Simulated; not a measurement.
**F started on an S site next to S started in the widest void in spinel MgIn2S4, 57 atoms, charge 0**

How does the host give way around this defect, and what happens to the levels at the gap? The levels of theory are PBEsol, HSE06 and r²SCAN.

Method: density functional theory, PAW datasets, plane waves.

## Step 1: The system as built

57 atoms (8 Mg, 16 In, 32 S, 1 F); a = 10.759 Å, b = 10.759 Å, c = 10.759 Å, α = 90.00°, β = 90.00°, γ = 90.00°. All atoms were shaken off their sites by about 0.02 Å along each axis. Defect site 1: (0.493, 0.493, 0.257). Defect site 2: (0.823, 0.537, 0.213). Starting moments add up to 1 μB.

Plan of the steps: (2) PBEsol relaxation at the single k point (¼, ¼, ¼), on 1 × NVIDIA GB300 Max-Q with 8 threads of Arm Neoverse-V2; (3) HSE06 single point at the single k point (¼, ¼, ¼), on 1 × NVIDIA GB300 Max-Q with 8 threads of Arm Neoverse-V2; (4) r²SCAN single point at the single k point (¼, ¼, ¼), on 1 × NVIDIA GB300 Max-Q with 8 threads of Arm Neoverse-V2.

## Step 2: Relaxation of the positions (PBEsol)

Contents of in.yaml:

```yaml
crystal:
  lattice:
    - [10.758524, 0.000000, 0.000000]
    - [0.000000, 10.758524, 0.000000]
    - [0.000000, 0.000000, 10.758524]
  atoms:
    - { symbol: Mg, position: [0.873633, 0.371614, 0.372433], spin: 0.083 }
    - { symbol: Mg, position: [0.375723, 0.876567, 0.374511] }
    - { symbol: Mg, position: [0.373145, 0.371911, 0.870629] }
    - { symbol: Mg, position: [0.124995, 0.129154, 0.127825] }
    - { symbol: Mg, position: [0.874333, 0.871715, 0.878381] }
    - { symbol: Mg, position: [0.622671, 0.627083, 0.121957], spin: 0.083 }
    - { symbol: Mg, position: [0.622733, 0.126810, 0.623496] }
    - { symbol: Mg, position: [0.122915, 0.626025, 0.623779] }
    - { symbol: In, position: [0.501643, 0.998273, 0.996957] }
    - { symbol: In, position: [0.746781, 0.248045, 0.997134] }
    - { symbol: In, position: [0.749516, 0.000124, 0.247530] }
    - { symbol: In, position: [0.999526, 0.502935, 0.997396], spin: 0.083 }
    - { symbol: In, position: [0.251047, 0.751915, 0.999178] }
    - { symbol: In, position: [0.000856, 0.000349, 0.497794] }
    - { symbol: In, position: [0.498629, 0.501752, 0.501120], spin: 0.083 }
    - { symbol: In, position: [0.251034, 0.247618, 0.499820] }
    - { symbol: In, position: [0.249734, 0.497582, 0.251305], spin: 0.083 }
    - { symbol: In, position: [0.497869, 0.251997, 0.251038], spin: 0.083 }
    - { symbol: In, position: [0.751433, 0.751169, 0.504162] }
    - { symbol: In, position: [0.254680, 0.000836, 0.751455] }
    - { symbol: In, position: [0.751147, 0.496648, 0.750689] }
    - { symbol: In, position: [0.999569, 0.750538, 0.248442], spin: 0.083 }
    - { symbol: In, position: [0.000911, 0.250639, 0.748721] }
    - { symbol: In, position: [0.497333, 0.751833, 0.748608] }
    - { symbol: S, position: [0.508004, 0.009560, 0.245784] }
    - { symbol: S, position: [0.741824, 0.244211, 0.244421] }
    - { symbol: S, position: [0.505293, 0.243205, 0.008212] }
    - { symbol: S, position: [0.742682, 0.006507, 0.006333] }
    - { symbol: S, position: [0.011143, 0.505361, 0.244181], spin: 0.083 }
    - { symbol: S, position: [0.241903, 0.745971, 0.241385] }
    - { symbol: S, position: [0.006746, 0.742015, 0.004320] }
    - { symbol: S, position: [0.242425, 0.507139, 0.007869] }
    - { symbol: S, position: [0.008496, 0.006502, 0.740092] }
    - { symbol: S, position: [0.243182, 0.243557, 0.741666] }
    - { symbol: S, position: [0.009243, 0.243404, 0.506769] }
    - { symbol: S, position: [0.240296, 0.007256, 0.507424] }
    - { symbol: S, position: [0.251724, 0.258499, 0.256608] }
    - { symbol: S, position: [0.490488, 0.255387, 0.491929] }
    - { symbol: S, position: [0.256867, 0.493260, 0.492435] }
    - { symbol: S, position: [0.507206, 0.507282, 0.743110] }
    - { symbol: S, position: [0.740932, 0.741390, 0.742481] }
    - { symbol: S, position: [0.506038, 0.740634, 0.506764] }
    - { symbol: S, position: [0.739606, 0.506497, 0.507660] }
    - { symbol: S, position: [0.756150, 0.758452, 0.254794], spin: 0.083 }
    - { symbol: S, position: [0.991527, 0.992876, 0.257098] }
    - { symbol: S, position: [0.990769, 0.754727, 0.490743] }
    - { symbol: S, position: [0.757313, 0.993327, 0.494360] }
    - { symbol: S, position: [0.756067, 0.256546, 0.757796] }
    - { symbol: S, position: [0.992047, 0.495109, 0.760460] }
    - { symbol: S, position: [0.991898, 0.260960, 0.995997] }
    - { symbol: S, position: [0.758244, 0.494139, 0.991922], spin: 0.083 }
    - { symbol: S, position: [0.259133, 0.756249, 0.755712] }
    - { symbol: S, position: [0.496033, 0.992388, 0.758005] }
    - { symbol: S, position: [0.497763, 0.756671, 0.995232] }
    - { symbol: S, position: [0.259901, 0.992688, 0.989424] }
    - { symbol: S, position: [0.823899, 0.537102, 0.214041], spin: 0.083 }
    - { symbol: F, position: [0.491440, 0.494563, 0.259253], spin: 0.083 }
  symmetry: { detect: false }
kpoints:
  mp_grid: { grid: [1, 1, 1], shift: [0.25, 0.25, 0.25] }
hamiltonian:
  xc: pbesol
magnetization:
  spin_polarized: true
scf:
  occupations: { method: fermi_dirac, width: 0.01 }
relax:
  f_tol: 0.03
  max_steps: 80
  escape_saddle: false
  adjacent_minimum: "off"
output:
  forces: true
  eigenvalues: true
  populations: true
```

Started as:

```bash
$ dft run in.yaml --threads 8 --pin off --max-ram 118750MiB --runs-dir r --events-out ev --progress --plain --backend cuda --devices 0,
```

The log of this run was not kept. Its report gave:

```tsv
item	value
plane waves	24303
k points	1
bands	301
electrons	487
SCF iterations of the last step	8
free energy (eV)	-132865.7846
E at zero smearing (eV)	-132865.7846
Fermi energy (eV)	6.724
magnetisation (μB)	1.000
largest force (eV/Å)	0.023 on atom 6
```

It took 40 s on 1 × NVIDIA GB300 Max-Q with 8 threads of Arm Neoverse-V2, shared host; peak host memory 2 GiB.

Step by step:

```tsv
accepted step	energy change (eV)	largest force component (eV/Å)	SCF cycles
1	0.000	2.022	15
2	-1.172	1.241	6
3	-1.692	0.886	6
4	-1.956	0.616	7
5	-2.165	0.389	7
6	-2.326	0.577	7
7	-2.558	0.475	8
8	-2.780	0.315	7
9	-2.899	0.196	6
10	-2.998	0.229	7
11	-3.134	0.326	6
12	-3.292	0.363	6
13	-3.490	0.391	6
14	-3.602	0.355	6
15	-3.635	0.230	6
16	-3.669	0.122	6
17	-3.690	0.056	8
18	-3.693	0.098	8
19	-3.696	0.022	8
```

Largest shifts, less the median shift:

```tsv
atom	shift (Å)	dx	dy	dz
S56	2.685	-2.328	-0.717	1.129
F57	1.284	-0.572	0.462	-1.052
Mg6	0.325	-0.257	-0.136	0.144
S26	0.297	0.192	-0.225	-0.024
In18	0.295	0.241	-0.060	0.160
S37	0.253	0.242	0.069	-0.027
In15	0.217	-0.114	-0.038	0.180
S43	0.215	0.187	-0.009	0.106
```

Distances from the placed atom F57:

```tsv
atom	before (Å)	after (Å)	own shift (Å)
Mg6	2.492	1.935	0.281
In17	2.602	2.233	0.205
S56	3.639	2.590	2.639
S32	3.809	2.883	0.175
S54	4.003	3.092	0.097
S30	3.816	3.139	0.086
In18	2.612	3.443	0.325
In13	4.710	3.535	0.057
```

Spacing of the frontier levels at the single k point (¼, ¼, ¼): 0.52 eV (6.464 to 6.983 eV).

Largest Löwdin moments: S56 +0.44, S43 +0.34, S49 +0.04, F57 +0.04, S41 +0.03.

## Step 3: HSE06 single point

Contents of in.yaml:

```yaml
crystal:
  lattice:
    - [10.758524, 0.000000, 0.000000]
    - [0.000000, 10.758524, 0.000000]
    - [0.000000, 0.000000, 10.758524]
  atoms:
    - { symbol: Mg, position: [0.876747, 0.374605, 0.371017], spin: 0.083 }
    - { symbol: Mg, position: [0.379814, 0.873337, 0.375263] }
    - { symbol: Mg, position: [0.378826, 0.372328, 0.881254] }
    - { symbol: Mg, position: [0.133447, 0.131352, 0.126180] }
    - { symbol: Mg, position: [0.879942, 0.876266, 0.872178] }
    - { symbol: Mg, position: [0.602847, 0.615458, 0.134342], spin: 0.083 }
    - { symbol: Mg, position: [0.633733, 0.121661, 0.627180] }
    - { symbol: Mg, position: [0.130200, 0.625965, 0.622001] }
    - { symbol: In, position: [0.500514, 0.005980, 0.003336] }
    - { symbol: In, position: [0.757763, 0.246720, 0.999898] }
    - { symbol: In, position: [0.758771, 0.987853, 0.243554] }
    - { symbol: In, position: [0.996347, 0.504027, 0.997247], spin: 0.083 }
    - { symbol: In, position: [0.254758, 0.751954, 0.995440] }
    - { symbol: In, position: [0.004000, 0.000775, 0.496800] }
    - { symbol: In, position: [0.492108, 0.499277, 0.516896], spin: 0.083 }
    - { symbol: In, position: [0.253275, 0.249958, 0.495401] }
    - { symbol: In, position: [0.251268, 0.501954, 0.232811], spin: 0.083 }
    - { symbol: In, position: [0.524330, 0.247427, 0.264880], spin: 0.083 }
    - { symbol: In, position: [0.755561, 0.749558, 0.497015] }
    - { symbol: In, position: [0.253391, 0.004504, 0.747402] }
    - { symbol: In, position: [0.751157, 0.501865, 0.760797] }
    - { symbol: In, position: [0.005679, 0.749285, 0.248386], spin: 0.083 }
    - { symbol: In, position: [0.004826, 0.252778, 0.747969] }
    - { symbol: In, position: [0.505332, 0.758536, 0.751275] }
    - { symbol: S, position: [0.513673, 0.006062, 0.245545] }
    - { symbol: S, position: [0.763788, 0.224296, 0.241209] }
    - { symbol: S, position: [0.515889, 0.248205, 0.018079] }
    - { symbol: S, position: [0.744242, 0.005070, 0.001889] }
    - { symbol: S, position: [0.009631, 0.506665, 0.239511], spin: 0.083 }
    - { symbol: S, position: [0.248392, 0.741755, 0.239328] }
    - { symbol: S, position: [0.011169, 0.745540, 0.005457] }
    - { symbol: S, position: [0.234661, 0.509215, 0.993706] }
    - { symbol: S, position: [0.011286, 0.009877, 0.739748] }
    - { symbol: S, position: [0.246773, 0.247314, 0.739938] }
    - { symbol: S, position: [0.012585, 0.243399, 0.503594] }
    - { symbol: S, position: [0.246710, 0.008293, 0.503884] }
    - { symbol: S, position: [0.278265, 0.265942, 0.253109] }
    - { symbol: S, position: [0.494731, 0.253701, 0.504856] }
    - { symbol: S, position: [0.260671, 0.495045, 0.479710] }
    - { symbol: S, position: [0.509111, 0.511008, 0.750463] }
    - { symbol: S, position: [0.746771, 0.743379, 0.741190] }
    - { symbol: S, position: [0.512803, 0.741044, 0.509009] }
    - { symbol: S, position: [0.761084, 0.506727, 0.516474] }
    - { symbol: S, position: [0.760434, 0.751904, 0.253960], spin: 0.083 }
    - { symbol: S, position: [0.003403, 0.990649, 0.254293] }
    - { symbol: S, position: [0.998299, 0.758336, 0.490445] }
    - { symbol: S, position: [0.762530, 0.991073, 0.490670] }
    - { symbol: S, position: [0.762085, 0.258908, 0.757826] }
    - { symbol: S, position: [0.993912, 0.495117, 0.753812] }
    - { symbol: S, position: [0.998806, 0.260010, 0.991081] }
    - { symbol: S, position: [0.755189, 0.492680, 0.998814], spin: 0.083 }
    - { symbol: S, position: [0.261535, 0.761405, 0.752542] }
    - { symbol: S, position: [0.495567, 0.998966, 0.759375] }
    - { symbol: S, position: [0.496131, 0.764660, 0.991367] }
    - { symbol: S, position: [0.259450, 0.996791, 0.990820] }
    - { symbol: S, position: [0.611584, 0.471535, 0.317945], spin: 0.083 }
    - { symbol: F, position: [0.442341, 0.538568, 0.160467], spin: 0.083 }
  symmetry: { detect: false }
kpoints:
  mp_grid: { grid: [1, 1, 1], shift: [0.25, 0.25, 0.25] }
hamiltonian:
  xc: hse06
magnetization:
  spin_polarized: true
scf:
  occupations: { method: fermi_dirac, width: 0.01 }
output:
  forces: true
  eigenvalues: true
  populations: true
  eigenstates: { kpoints: [[0.25, 0.25, 0.25]], e_range: [-6.0, 6.0], localisation: true }
```

Started as:

```bash
$ dft run in.yaml --threads 8 --pin off --max-ram 118750MiB --runs-dir r --events-out ev --progress --plain --backend cuda --devices 0,
```

Only the run's report was kept, not its log:

```tsv
item	value
plane waves	24303
k points	1
bands	301
electrons	487
SCF iterations	28
outer exchange loops	2
free energy (eV)	-134760.0954
E at zero smearing (eV)	-134760.0954
Fermi energy (eV)	6.625
magnetisation (μB)	1.000
largest force (eV/Å)	0.121 on atom 56
```

Run time: 62 s. Hardware: 1 × NVIDIA GB300 Max-Q with 8 threads of Arm Neoverse-V2, shared host; peak host memory 4.1 GiB.

At the single k point (¼, ¼, ¼) the filled levels end at 5.808 eV and the empty ones begin at 7.442 eV, a spacing of 1.63 eV.

The states next to the gap (eigenstates.tsv), from the top filled level:

```tsv
level (eV)	spin	filling	atoms sharing it	main element	its share	largest atom
-0.51	up	1.00	22.4	S	0.91	–
-0.50	up	1.00	19.1	S	0.91	–
-0.50	down	1.00	24.3	S	0.91	–
-0.49	down	1.00	25.6	S	0.91	–
-0.41	up	1.00	10.9	S	0.90	S26 (0.21)
-0.33	down	1.00	9.2	S	0.89	S56 (0.22)
0.00	up	1.00	4.7	S	0.86	S43 (0.32)
1.63	down	0.00	4.7	S	0.80	S56 (0.35)
```

On these atoms HSE06 leaves forces up to 0.12 eV/Å (on S56), as they were relaxed at another level of theory (and may have been on other k points).

Largest Löwdin moments: S56 +0.50, S43 +0.36, S49 +0.04, F57 +0.03, S41 +0.02.

## Step 4: r²SCAN on the same atoms

in.yaml: that of step 3 with these lines changed.

```diff
@@ -67,3 +67,3 @@
 hamiltonian:
-  xc: hse06
+  xc: r2scan
 magnetization:
```

Started as:

```bash
$ dft run in.yaml --threads 8 --pin off --max-ram 118750MiB --runs-dir r --events-out ev --progress --plain --backend cuda --devices 0,
```

Only the run's report was kept, not its log:

```tsv
item	value
plane waves	31463
k points	1
bands	301
electrons	487
SCF iterations	18
free energy (eV)	-135052.8555
E at zero smearing (eV)	-135052.8555
Fermi energy (eV)	6.734
magnetisation (μB)	1.000
largest force (eV/Å)	0.146 on atom 56
```

It took 11 s on 1 × NVIDIA GB300 Max-Q with 8 threads of Arm Neoverse-V2, shared host; peak host memory 3.5 GiB.

Top filled level 6.243 eV, lowest empty level 7.225 eV: 0.98 eV apart at the single k point (¼, ¼, ¼).

Frontier states and how far they spread:

```tsv
level (eV)	spin	filling	atoms sharing it	main element	its share	largest atom
-0.56	up	1.00	23.7	S	0.91	–
-0.56	up	1.00	19.7	S	0.91	S44 (0.10)
-0.55	down	1.00	22.8	S	0.91	–
-0.54	down	1.00	23.3	S	0.91	S38 (0.11)
-0.45	up	1.00	10.4	S	0.89	S26 (0.21)
-0.37	down	1.00	8.8	S	0.88	S56 (0.23)
0.00	up	1.00	4.6	S	0.85	S56 (0.33)
0.98	down	0.00	4.6	S	0.81	S56 (0.35)
```

The largest force by r²SCAN is 0.15 eV/Å, on S56: the geometry is not this level's minimum.

Largest Löwdin moments: S56 +0.49, S43 +0.35, S49 +0.04, F57 +0.04, S41 +0.02.

## Step 5: Results

```
             level        time  top filled to lowest empty (eV)  moment (μB)
PBEsol, relaxation  40 s (GPU)                             0.52         1.00
             HSE06  62 s (GPU)                             1.63         1.00
            r²SCAN  11 s (GPU)                             0.98         1.00
```

```
            quantity                              value
          relaxation  19 recorded steps, 3.70 eV gained
       largest shift                       2.68 Å (S56)
largest local moment                      +0.49 μB on S
```

**Reading.** The relaxation lowers the energy by 3.70 eV; the largest shift is 2.68 Å (S56). At the same k points, PBEsol gives a spacing 1.11 eV smaller and r²SCAN gives a spacing 0.65 eV smaller than the 1.63 eV of HSE06. In a defect cell this spacing can involve defect levels, so it need not be the gap. The HSE06 single point took about 5.5 times as long as the r²SCAN one on the same kind of device.
